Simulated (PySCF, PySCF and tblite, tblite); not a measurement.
# C₈H₁₁FO: conformers and averaged spectra

Which conformers does C₈H₁₁FO (`C=C/C=C(F)/C=C\COC`) populate, and what do their averaged NMR parameters look like?

Computed with tblite 0.8.0 (tight binding) and PySCF 2.14.0 (DFT, with response routines of our own); each step states its level. Atoms count from 0 throughout.

## 1. The starting structure

21 atoms, charge 0, multiplicity 1; geometry from: MMFF94s geometry.

Bonds of the start (Å): C0–C1 1.36, C0–H10 1.08, C0–H11 1.08, C1–C2 1.44, C1–H12 1.07, C2–C3 1.36, C2–H13 1.08, C3–C5 1.45, C3–F4 1.34, C5–C6 1.34, C5–H14 1.09, C6–C7 1.49, C6–H15 1.10, C7–H16 1.09, C7–H17 1.11, C7–O8 1.42, C9–H18 1.10, C9–H19 1.09, C9–H20 1.10, O8–C9 1.42.

## 2. GFN2-xTB relaxation, conformer 1

Job settings and geometry (Å):

```
{"job": {"xc": "GFN2-xTB", "basis": "xTB", "kind": "relax"}, "charge": 0, "multiplicity": 1}
C      3.960800    -1.792400     0.497400
C      2.769000    -1.402400    -0.017300
C      1.666200    -0.998900     0.816000
C      0.472600    -0.602500     0.302700
F      0.305800    -0.595100    -1.022000
C     -0.641400    -0.191900     1.135400
C     -1.867900     0.177400     0.743800
C     -2.444600     0.235300    -0.626500
O     -2.874500     1.560900    -0.902200
C     -1.835400     2.369700    -1.422900
H      4.142800    -1.817000     1.564200
H      4.757200    -2.093500    -0.159200
H      2.631500    -1.399800    -1.077800
H      1.812100    -1.008400     1.886500
H     -0.437200    -0.156000     2.210500
H     -2.572300     0.474200     1.538400
H     -1.799700    -0.136200    -1.423100
H     -3.348000    -0.405500    -0.642800
H     -2.232100     3.374100    -1.609000
H     -1.463000     1.961600    -2.368200
H     -1.010800     2.463200    -0.708200
```

Started as:

```bash
$ OMP_NUM_THREADS=1 python ens_run.py task.json out
```

This one command runs the whole study; its stages follow in the order run.

Log:

```text
step      E/eV     max force
  0    -855.68354    1.660
  1    -855.72861    1.110
  2    -855.74634    0.251
  3    -855.75324    0.204
  4    -855.76164    0.195
  5    -855.76433    0.126
  6    -855.76673    0.108
  7    -855.76826    0.106
  8    -855.76903    0.058
  9    -855.76946    0.055
 10    -855.76988    0.054
 11    -855.77032    0.061
 12    -855.77076    0.045
 13    -855.77117    0.056
 14    -855.77164    0.069
 15    -855.77218    0.070
 16    -855.77271    0.050
 17    -855.77317    0.042
 18    -855.77358    0.041
 19    -855.77400    0.051
 20    -855.77444    0.060
 21    -855.77495    0.052
 22    -855.77554    0.055
 23    -855.77619    0.064
 24    -855.77677    0.055
 25    -855.77720    0.058
 26    -855.77753    0.050
 27    -855.77788    0.054
 28    -855.77831    0.052
 29    -855.77879    0.045
 30    -855.77932    0.049
 31    -855.77989    0.054
 32    -855.78046    0.061
 33    -855.78093    0.040
 34    -855.78093    0.040
 35    -855.78111    0.032
 36    -855.78135    0.038
 37    -855.78145    0.028
 38    -855.78165    0.027
 39    -855.78177    0.026
 40    -855.78191    0.034
 41    -855.78205    0.031
 42    -855.78218    0.027
 43    -855.78232    0.025
 44    -855.78245    0.030
 45    -855.78259    0.031
 46    -855.78272    0.026
 47    -855.78286    0.027
 48    -855.78301    0.029
 49    -855.78317    0.033
 50    -855.78332    0.031
 51    -855.78349    0.031
 52    -855.78367    0.035
 53    -855.78389    0.035
 54    -855.78410    0.040
 55    -855.78428    0.036
 56    -855.78446    0.030
 57    -855.78461    0.032
 58    -855.78473    0.033
 59    -855.78484    0.029
 60    -855.78497    0.026
 61    -855.78512    0.037
 62    -855.78531    0.037
 63    -855.78550    0.033
 64    -855.78566    0.031
 65    -855.78582    0.030
 66    -855.78595    0.025
 67    -855.78606    0.026
 68    -855.78617    0.022
 69    -855.78627    0.021
 70    -855.78637    0.021
 71    -855.78648    0.026
 72    -855.78662    0.028
 73    -855.78683    0.034
 74    -855.78707    0.032
 75    -855.78728    0.029
 76    -855.78742    0.028
 77    -855.78753    0.026
 78    -855.78766    0.025
 79    -855.78782    0.028
 80    -855.78796    0.029
 81    -855.78810    0.030
 82    -855.78826    0.026
 83    -855.78843    0.026
 84    -855.78866    0.029
 85    -855.78892    0.032
 86    -855.78916    0.031
 87    -855.78935    0.031
 88    -855.78948    0.029
 89    -855.78958    0.022
 90    -855.78967    0.023
 91    -855.78974    0.023
 92    -855.78979    0.024
 93    -855.78985    0.022
 94    -855.78991    0.018
 95    -855.79000    0.021
 96    -855.79010    0.018
 97    -855.79017    0.021
 98    -855.79024    0.023
 99    -855.79034    0.026
100    -855.79051    0.035
101    -855.79077    0.037
102    -855.79106    0.035
103    -855.79138    0.044
104    -855.79175    0.045
105    -855.79224    0.054
106    -855.79285    0.056
107    -855.79341    0.050
108    -855.79384    0.052
109    -855.79406    0.059
110    -855.79463    0.070
111    -855.79517    0.061
112    -855.79619    0.044
113    -855.79676    0.049
114    -855.79751    0.054
115    -855.79815    0.056
116    -855.79858    0.062
117    -855.79803    0.102
118    -855.79937    0.039
119    -855.79964    0.038
120    -855.80030    0.037
121    -855.80054    0.042
122    -855.80103    0.065
123    -855.80152    0.065
124    -855.80193    0.057
125    -855.80243    0.058
126    -855.80284    0.045
127    -855.80308    0.034
128    -855.80326    0.030
129    -855.80350    0.038
130    -855.80382    0.046
131    -855.80416    0.038
132    -855.80446    0.041
133    -855.80477    0.048
134    -855.80514    0.048
135    -855.80563    0.062
136    -855.80610    0.055
137    -855.80662    0.048
138    -855.80706    0.036
139    -855.80749    0.040
140    -855.80777    0.039
141    -855.80822    0.041
142    -855.80856    0.036
143    -855.80888    0.043
144    -855.80920    0.054
145    -855.80953    0.044
146    -855.80996    0.035
147    -855.81036    0.040
148    -855.81060    0.043
149    -855.81094    0.046
150    -855.81121    0.039
151    -855.81141    0.026
152    -855.81154    0.032
153    -855.81166    0.028
154    -855.81179    0.025
155    -855.81193    0.020
156    -855.81204    0.025
157    -855.81216    0.026
158    -855.81230    0.026
159    -855.81247    0.027
160    -855.81265    0.024
161    -855.81279    0.026
162    -855.81292    0.028
163    -855.81305    0.033
164    -855.81324    0.037
165    -855.81347    0.032
166    -855.81376    0.036
167    -855.81408    0.036
168    -855.81445    0.064
169    -855.81479    0.073
170    -855.81525    0.053
171    -855.81572    0.038
172    -855.81610    0.050
173    -855.81645    0.057
174    -855.81689    0.046
175    -855.81737    0.060
176    -855.81770    0.038
177    -855.81802    0.058
178    -855.81834    0.042
179    -855.81874    0.044
180    -855.81897    0.035
181    -855.81933    0.042
182    -855.81966    0.033
183    -855.81989    0.030
184    -855.82010    0.028
185    -855.82031    0.024
186    -855.82051    0.025
187    -855.82069    0.025
188    -855.82085    0.027
189    -855.82099    0.025
190    -855.82112    0.023
191    -855.82126    0.021
192    -855.82142    0.024
193    -855.82159    0.035
194    -855.82180    0.032
195    -855.82203    0.035
196    -855.82230    0.031
197    -855.82263    0.038
198    -855.82301    0.038
199    -855.82342    0.039
200    -855.82383    0.044
201    -855.82420    0.050
202    -855.82452    0.046
203    -855.82482    0.036
204    -855.82508    0.027
205    -855.82523    0.027
206    -855.82543    0.028
207    -855.82560    0.027
208    -855.82573    0.022
209    -855.82585    0.023
210    -855.82594    0.021
211    -855.82603    0.025
212    -855.82615    0.025
213    -855.82629    0.034
214    -855.82644    0.041
215    -855.82657    0.033
216    -855.82670    0.026
217    -855.82683    0.023
218    -855.82695    0.021
219    -855.82705    0.027
220    -855.82713    0.029
221    -855.82722    0.028
222    -855.82735    0.022
223    -855.82748    0.025
224    -855.82759    0.026
225    -855.82769    0.023
226    -855.82780    0.024
227    -855.82790    0.023
228    -855.82797    0.021
229    -855.82802    0.016
230    -855.82805    0.015
231    -855.82809    0.010
232    -855.82811    0.008
233    -855.82812    0.008
234    -855.82813    0.009
235    -855.82814    0.006
236    -855.82815    0.007
237    -855.82816    0.007
238    -855.82817    0.009
239    -855.82818    0.008
240    -855.82819    0.007
241    -855.82820    0.007
242    -855.82821    0.010
243    -855.82823    0.011
244    -855.82825    0.012
245    -855.82827    0.012
246    -855.82829    0.009
247    -855.82830    0.007
248    -855.82831    0.005
249    -855.82832    0.005
250    -855.82832    0.005
251    -855.82833    0.004
252    -855.82833    0.004
```

Run time: 1.9 s. Hardware: 1 thread of Arm Neoverse V1, shared host.

The energy fell by 0.145 eV, and the atoms moved 0.82 Å (root mean square).

**GFN2-xTB relaxation, conformer 2**

Job settings and geometry (Å):

```
{"job": {"xc": "GFN2-xTB", "basis": "xTB", "kind": "relax"}, "charge": 0, "multiplicity": 1}
C      4.667300     0.681800     0.225400
C      3.354900     0.690000    -0.105300
C      2.422000    -0.272900     0.438000
C      1.108600    -0.265900     0.107700
F      0.644800     0.644100    -0.752600
C      0.165700    -1.244200     0.631800
C     -1.160000    -1.265900     0.453500
C     -2.016000    -0.276400    -0.258500
O     -3.231400    -0.167400     0.482600
C     -4.132100     0.762200    -0.117800
H      5.084000    -0.041200     0.910300
H      5.326400     1.421200    -0.197500
H      2.979700     1.438000    -0.778900
H      2.803800    -1.012700     1.125400
H      0.603000    -2.040500     1.226200
H     -1.710500    -2.098200     0.914100
H     -1.557000     0.709200    -0.329200
H     -2.250300    -0.663000    -1.266100
H     -5.039600     0.810400     0.486500
H     -4.388000     0.440100    -1.126700
H     -3.684200     1.768200    -0.147500
```

Log:

```text
step      E/eV     max force
  0    -855.70293    1.501
  1    -855.75268    1.014
  2    -855.76819    0.254
  3    -855.77376    0.187
  4    -855.77877    0.105
  5    -855.78027    0.091
  6    -855.78171    0.072
  7    -855.78275    0.071
  8    -855.78341    0.059
  9    -855.78385    0.055
 10    -855.78430    0.055
 11    -855.78478    0.070
 12    -855.78531    0.077
 13    -855.78590    0.076
 14    -855.78656    0.068
 15    -855.78727    0.061
 16    -855.78795    0.054
 17    -855.78851    0.056
 18    -855.78892    0.046
 19    -855.78924    0.044
 20    -855.78955    0.045
 21    -855.78992    0.048
 22    -855.79039    0.056
 23    -855.79099    0.065
 24    -855.79170    0.072
 25    -855.79252    0.071
 26    -855.79337    0.066
 27    -855.79413    0.061
 28    -855.79468    0.045
 29    -855.79502    0.038
 30    -855.79502    0.038
 31    -855.79515    0.032
 32    -855.79556    0.035
 33    -855.79572    0.037
 34    -855.79614    0.042
 35    -855.79642    0.050
 36    -855.79674    0.047
 37    -855.79708    0.046
 38    -855.79745    0.038
 39    -855.79776    0.037
 40    -855.79805    0.045
 41    -855.79840    0.053
 42    -855.79886    0.047
 43    -855.79939    0.055
 44    -855.79993    0.054
 45    -855.80045    0.055
 46    -855.80098    0.062
 47    -855.80154    0.058
 48    -855.80210    0.058
 49    -855.80257    0.048
 50    -855.80296    0.046
 51    -855.80336    0.047
 52    -855.80376    0.043
 53    -855.80410    0.038
 54    -855.80437    0.044
 55    -855.80466    0.050
 56    -855.80509    0.049
 57    -855.80570    0.065
 58    -855.80650    0.074
 59    -855.80737    0.072
 60    -855.80822    0.067
 61    -855.80899    0.058
 62    -855.80959    0.107
 63    -855.81044    0.068
 64    -855.81137    0.080
 65    -855.81316    0.106
 66    -855.81422    0.077
 67    -855.81542    0.108
 68    -855.81638    0.058
 69    -855.81689    0.054
 70    -855.81744    0.051
 71    -855.81791    0.051
 72    -855.81862    0.057
 73    -855.81911    0.054
 74    -855.81951    0.042
 75    -855.81986    0.040
 76    -855.82019    0.041
 77    -855.82045    0.036
 78    -855.82067    0.032
 79    -855.82091    0.031
 80    -855.82113    0.038
 81    -855.82137    0.036
 82    -855.82155    0.027
 83    -855.82169    0.026
 84    -855.82181    0.026
 85    -855.82195    0.030
 86    -855.82212    0.028
 87    -855.82236    0.033
 88    -855.82268    0.044
 89    -855.82305    0.052
 90    -855.82340    0.041
 91    -855.82373    0.032
 92    -855.82400    0.036
 93    -855.82425    0.043
 94    -855.82444    0.040
 95    -855.82462    0.031
 96    -855.82483    0.029
 97    -855.82507    0.029
 98    -855.82527    0.028
 99    -855.82543    0.022
100    -855.82559    0.030
101    -855.82577    0.029
102    -855.82600    0.026
103    -855.82614    0.024
104    -855.82625    0.025
105    -855.82634    0.024
106    -855.82645    0.020
107    -855.82656    0.024
108    -855.82666    0.026
109    -855.82679    0.026
110    -855.82698    0.025
111    -855.82726    0.029
112    -855.82762    0.040
113    -855.82802    0.060
114    -855.82831    0.061
115    -855.82869    0.053
116    -855.82897    0.030
117    -855.82916    0.021
118    -855.82933    0.023
119    -855.82948    0.027
120    -855.82959    0.017
121    -855.82966    0.015
122    -855.82969    0.017
123    -855.82973    0.017
124    -855.82978    0.016
125    -855.82983    0.020
126    -855.82990    0.022
127    -855.82999    0.030
128    -855.83011    0.030
129    -855.83024    0.028
130    -855.83037    0.023
131    -855.83046    0.021
132    -855.83054    0.026
133    -855.83060    0.021
134    -855.83070    0.018
135    -855.83077    0.018
136    -855.83084    0.021
137    -855.83090    0.018
138    -855.83097    0.015
139    -855.83103    0.017
140    -855.83108    0.014
141    -855.83111    0.012
142    -855.83114    0.012
143    -855.83117    0.010
144    -855.83120    0.013
145    -855.83123    0.011
146    -855.83125    0.012
147    -855.83127    0.013
148    -855.83131    0.013
149    -855.83135    0.014
150    -855.83138    0.015
151    -855.83140    0.012
152    -855.83142    0.011
153    -855.83144    0.011
154    -855.83146    0.010
155    -855.83148    0.007
156    -855.83149    0.010
157    -855.83151    0.012
158    -855.83153    0.011
159    -855.83156    0.010
160    -855.83159    0.011
161    -855.83162    0.012
162    -855.83164    0.010
163    -855.83166    0.008
164    -855.83168    0.007
165    -855.83169    0.006
166    -855.83170    0.007
167    -855.83171    0.007
168    -855.83172    0.007
169    -855.83173    0.006
170    -855.83174    0.005
171    -855.83175    0.005
172    -855.83175    0.006
173    -855.83176    0.006
174    -855.83177    0.005
175    -855.83177    0.005
176    -855.83178    0.005
177    -855.83178    0.005
178    -855.83179    0.004
179    -855.83179    0.005
180    -855.83179    0.005
181    -855.83180    0.004
182    -855.83180    0.004
```

It took 1.4 s on 1 thread of Arm Neoverse V1, shared host.

Gain 0.129 eV; displacement 0.46 Å root mean square.

[end of part 1 of 3]
